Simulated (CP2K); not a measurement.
# SnH3OF (SMILES [OH][SnH2][F]): IPEA1-xTB, part 2 of 2

CP2K 2026.2. Earlier steps stand in the parts before.

### 3 The distorted shape

run.inp

```
&FORCE_EVAL
  METHOD QUICKSTEP
  &DFT
    &QS
      METHOD XTB
      EPS_DEFAULT 1.0E-10
      &XTB
        GFN_TYPE TBLITE
        &TBLITE
          METHOD IPEA1
        &END
        CHECK_ATOMIC_CHARGES F
      &END
    &END
    &POISSON
      PERIODIC NONE
      POISSON_SOLVER ANALYTIC
    &END
    ! SCF settings
    &SCF
      SCF_GUESS ATOMIC
      EPS_SCF 1.0E-07
      MAX_SCF 150
      ADDED_MOS 4
      &DIAGONALIZATION
        ALGORITHM STANDARD
      &END
      &MIXING
        METHOD DIRECT_P_MIXING
        ALPHA 0.4
      &END
    &END
    ! extra output
    &PRINT
      &MOMENTS
        PERIODIC F
        REFERENCE COM
        MAX_MOMENT 1
      &END
      &MO ON
        ENERGIES T
        OCCUPATION_NUMBERS T
        NDIGITS 6
        &EACH
          QS_SCF 0
        &END
        ADD_LAST NUMERIC
      &END
      &HIRSHFELD OFF
      &END
    &END
  &END
  &SUBSYS
    &CELL
      ABC 18.9 18.8 19.2
      PERIODIC NONE
    &END
    &COORD
      O      8.016536     9.007634     8.834010
      Sn     9.681008     9.686526     9.571997
      F     10.883464     8.024816     9.585085
      H      8.136124     8.695626     8.008897
      H     10.596234    10.775184     8.585125
      H      9.488786     9.995216    11.191103
    &END
  &END
  ! extra output
  &PRINT
    &FORCES ON
    &END
  &END
&END

&GLOBAL
  PROJECT run
  RUN_TYPE ENERGY_FORCE
  PRINT_LEVEL MEDIUM
&END
```

On the command line:

```sh
OMP_NUM_THREADS=1 cp2k.psmp run.inp > run.out
```

Standard output:

```text
CP2K| version string:                                       CP2K version 2026.2
 CP2K| Input file name                                                   run.inp

 GLOBAL| Basis set file name                                           BASIS_SET
 GLOBAL| Potential file name                                           POTENTIAL
 GLOBAL| Coordinate file name                                      __STD_INPUT__
 GLOBAL| Method name                                                        CP2K
 GLOBAL| Project name                                                        run
 GLOBAL| Run type                                                   ENERGY_FORCE
 GLOBAL| FFT library                                                       FFTW3
 GLOBAL| Diagonalization library                                       ScaLAPACK
 GLOBAL| Global print level                                               MEDIUM
 GLOBAL| Total number of message passing processes                             1
 GLOBAL| Number of threads for this process                                    1
 GLOBAL| CPU model name                                                  UNKNOWN

 CELL| Volume [angstrom^3]:                                          6822.144000
 CELL| Vector a [angstrom]:      18.900     0.000     0.000   |a| =    18.900000
 CELL| Vector b [angstrom]:       0.000    18.800     0.000   |b| =    18.800000
 CELL| Vector c [angstrom]:       0.000     0.000    19.200   |c| =    19.200000
 CELL| Angle (b,c), alpha [degree]:                                    90.000000
 CELL| Angle (a,c), beta  [degree]:                                    90.000000
 CELL| Angle (a,b), gamma [degree]:                                    90.000000
 CELL| Numerically orthorhombic:                                             YES
 CELL| Periodicity                                                          NONE

 GENERATE|  Preliminary Number of Bonds generated:                             0
 GENERATE|  Achieved consistency in connectivity generation.

                  #####   #####        #     #   #     #       #
                 #     # #     #      #    ##### #     #   # #####  ####
                 #     # #           #       #   ###   #       #   #    #
                 #     #  #####     #        #   #  #  #   #   #   ######
                 #   # #       #   #         #   #   # #   #   #   #
                 #    #  #     #  #          #   #  #  # # #   #    #   #
                  #### #  #####  #           #   ###   ##  #   #     ###

                                   IPEA1-xTB
                                 Version 0.0

 xTB| Parameter file                                             xTB1_parameters
 xTB| Basis expansion STO-NG                                                   6
 xTB| Basis expansion STO-NG for Hydrogen                                      4
 xTB| Repulsive pair potential accuracy                               0.1000E-09
 xTB| Repulsive enhancement factor                                      0.000000
 xTB| Halogen interaction potential                                            T
 xTB| Halogen interaction potential cutoff radius                         20.000
 xTB| Nonbonded interactions                                                   F
 xTB| vdW potential type:                                              DFTD3(BJ)
 xTB| D3 Dispersion: Parameter                                         dftd3.dat
 xTB| Huckel constants ks kp kd                        1.850     2.250     2.000
 xTB| Huckel constants ksp k2sh                                  2.080     2.850
 xTB| Mataga-Nishimoto exponent                                            2.000
 xTB| Repulsion potential exponent                                         1.500
 xTB| Coordination number scaling kcn(s) kcn(p) kc     0.006    -0.003    -0.005
 xTB| Electronegativity scaling                                           -0.007
 xTB| Halogen potential scaling kxr kx2                          1.300     0.440
 xTB| SCC mixer:                                                       AUTO
 xTB| tblite accuracy:                                                 1.000E+00
 xTB| tblite SCC mixer damping:                                            0.400
 xTB| tblite SCC mixer iterations:                                           250
 xTB| tblite SCC mixer memory:                                               250
 xTB| tblite SCC mixer solver:                                         GVD
 xTB| tblite SCC mixer omega0:                                         1.000E-02
 xTB| tblite SCC mixer min weight:                                     1.000E+00
 xTB| tblite SCC mixer max weight:                                     1.000E+05
 xTB| tblite SCC mixer weight factor:                                  1.000E-02

 ATOMIC KIND INFORMATION

  1. Atomic kind: O                                     Number of atoms:       1

     Orbital Basis Set                                                 O _STO-9G

       Number of orbital shell sets:                                           3
       Number of orbital shells:                                               3
       Number of primitive Cartesian functions:                               21
       Number of Cartesian basis functions:                                    5
       Number of spherical basis functions:                                    5
       Norm type:                                                              3

     AE Potential information for                                         Oxygen
       Gaussian exponent of the core charge distribution:               3.753049
       Electronic configuration (s p d ...):                       2   4   0   0

[... 117 lines left out ...]
  Step     Update method      Time    Convergence         Total energy    Change
[... 32 lines left out ...]
  *** SCF run converged in    30 steps ***

  Core Hamiltonian energy:                                    -14.35295355009594
  Repulsive potential energy:                                   0.06184251964302
  Electrostatic energy:                                         0.04789013622793
  Self-consistent dispersion energy:                            0.00000000000000
  Non-self consistent dispersion energy:                       -0.00112529895851
  Correction for halogen bonding:                               0.00000000000000
  Electronic entropic energy:                                  -0.00000000000000
  Fermi energy:                                                -0.31480194347872

  Total energy:                                               -14.24434619318351
  Total energy (extrapolated to T->0):                        -14.24434619318351

 MULLIKEN POPULATION ANALYSIS

  # Atom   Element   Kind        Atomic population                    Net charge
       1     O          1                 6.333799                     -0.333799
       2     Sn         2                 3.734318                      0.265682
       3     F          3                 7.324895                     -0.324895
       4     H          4                 0.767565                      0.232435
       5     H          4                 0.924085                      0.075915
       6     H          4                 0.915338                      0.084662
 # Total charge                          20.000000                     -0.000000

 TB_DIPOLE| Dipole type                                             non-periodic
 TB_DIPOLE| Ref. Point [Bohr]      18.23881984      17.79821828      17.93777605
 TB_DIPOLE| Moment [a.u.]          -0.26636023       1.21879006      -0.11163221
 TB_DIPOLE| Moment [Debye]         -0.67702010       3.09785503      -0.28374075
 TB_DIPOLE| Derivative [a.u.]       0.00000000       0.00000000       0.00000000

 MO| EIGENVALUES AND OCCUPATION NUMBERS
 MO|
 MO|  Index      Eigenvalue [a.u.]        Eigenvalue [eV]             Occupation
 MO|      1              -1.026068             -27.920741               2.000000
 MO|      2              -0.937430             -25.508766               2.000000
 MO|      3              -0.842442             -22.924019               2.000000
[... 21 lines of this table left out ...]
 MO|     25               3.763720             102.416030               0.000000
 MO| Sum:                                                              20.000000
 MO| E(Fermi):           -0.314802 a.u.         -8.566197 eV
 MO| Band gap:            0.211952 a.u.          5.767501 eV

 ENERGY| Total FORCE_EVAL ( QS ) energy [hartree]            -14.244346193183510

 FORCES| Atomic forces [hartree/bohr]
 FORCES|   Atom     x               y               z               |f|
 FORCES|      1 -1.00916236E-02  3.35529864E-02  9.12469999E-02   9.77428194E-02
 FORCES|      2  1.93616502E-02  3.78429127E-02  6.67591003E-03   4.30293774E-02
 FORCES|      3 -8.87097474E-04 -8.52683471E-04 -1.29754863E-03   1.78819559E-03
 FORCES|      4  9.54163197E-03 -3.73008016E-02 -9.37800514E-02   1.01375986E-01
 FORCES|      5 -1.94916140E-02 -2.61931613E-02  2.01421593E-02   3.83628896E-02
 FORCES|      6  1.56705293E-03 -7.04925279E-03 -2.29874692E-02   2.40950485E-02
 FORCES| Sum     2.45029691E-17 -5.11743425E-17  1.45716772E-16
 FORCES| Total atomic force                                       1.56373228E-16

 MEMORY| Estimated peak process memory [MiB]                                 144

 -------------------------------------------------------------------------------
 ----                             MULTIGRID INFO                            ----
 -------------------------------------------------------------------------------
 total grid count     :          4830              cutoff [a.u.]            1.00

 -------------------------------------------------------------------------------
 -                                                                             -
 -                                T I M I N G                                  -
 -                                                                             -
 -------------------------------------------------------------------------------
 SUBROUTINE                       CALLS  ASD         SELF TIME        TOTAL TIME
                                MAXIMUM       AVERAGE  MAXIMUM  AVERAGE  MAXIMUM
 CP2K                                 1  1.0    0.003    0.003    0.054    0.054
 qs_forces                            1  2.0    0.000    0.000    0.044    0.044
 qs_energies                          1  3.0    0.000    0.000    0.042    0.042
 scf_env_do_scf                       1  4.0    0.000    0.000    0.038    0.038
 scf_env_do_scf_inner_loop           30  5.0    0.002    0.002    0.038    0.038
 qs_scf_new_mos                      30  6.0    0.000    0.000    0.031    0.031
 cp_dbcsr_plus_fm_fm_t               32  7.9    0.000    0.000    0.018    0.018
 calculate_dm_sparse                 31  7.0    0.000    0.000    0.018    0.018
 dbcsr_multiply_generic              32  8.9    0.001    0.001    0.013    0.013
 make_m2s                            64  9.9    0.000    0.000    0.007    0.007
 copy_dbcsr_to_fm                    61  7.4    0.000    0.000    0.006    0.006
 qs_diis_b_step                      29  7.0    0.000    0.000    0.006    0.006
 qs_init_subsys                       1  2.0    0.002    0.002    0.006    0.006
 dbcsr_complete_redistribute        125  9.2    0.003    0.003    0.005    0.005
 eigensolver                         31  7.0    0.001    0.001    0.004    0.004
 -------------------------------------------------------------------------------

 -------------------------------------------------------------------------------
```

Run time: 0.3 s. Hardware: 1 thread of Arm Neoverse V1, shared host.

### 4 Results

What follows sums up all 2 parts.

Level: IPEA1-xTB.

| quantity | value |
| --- | --- |
| first shape: total energy | -14.24661 Eh |
| first shape: dipole moment (from atomic charges alone) | 2.67 D |
| first shape: HOMO energy | -13.35 eV |
| first shape: LUMO energy | -7.28 eV |
| first shape: HOMO–LUMO gap | 6.07 eV |
| first shape: largest force on an atom | 3.198 eV/Å |
| distorted shape: total energy | -14.24435 Eh |
| distorted shape: dipole moment (from atomic charges alone) | 3.18 D |
| distorted shape: HOMO energy | -13.44 eV |
| distorted shape: LUMO energy | -7.67 eV |
| distorted shape: HOMO–LUMO gap | 5.77 eV |
| distorted shape: largest force on an atom | 5.213 eV/Å |
| energy change with the atoms displaced | 0.061 eV |

What this shows: With the atoms displaced the energy rises by 0.06 eV (1.4 kcal/mol). The first shape isn't relaxed at this level, so the change isn't measured from a minimum. The largest force (first shape) is 3.20 eV/Å: the shape isn't a stationary point for this species at this level. The dipole (first shape) comes from point charges on the atoms alone, without atomic dipoles, so it is partial. The dipole (distorted shape) comes from point charges on the atoms alone, without atomic dipoles, so it is partial.
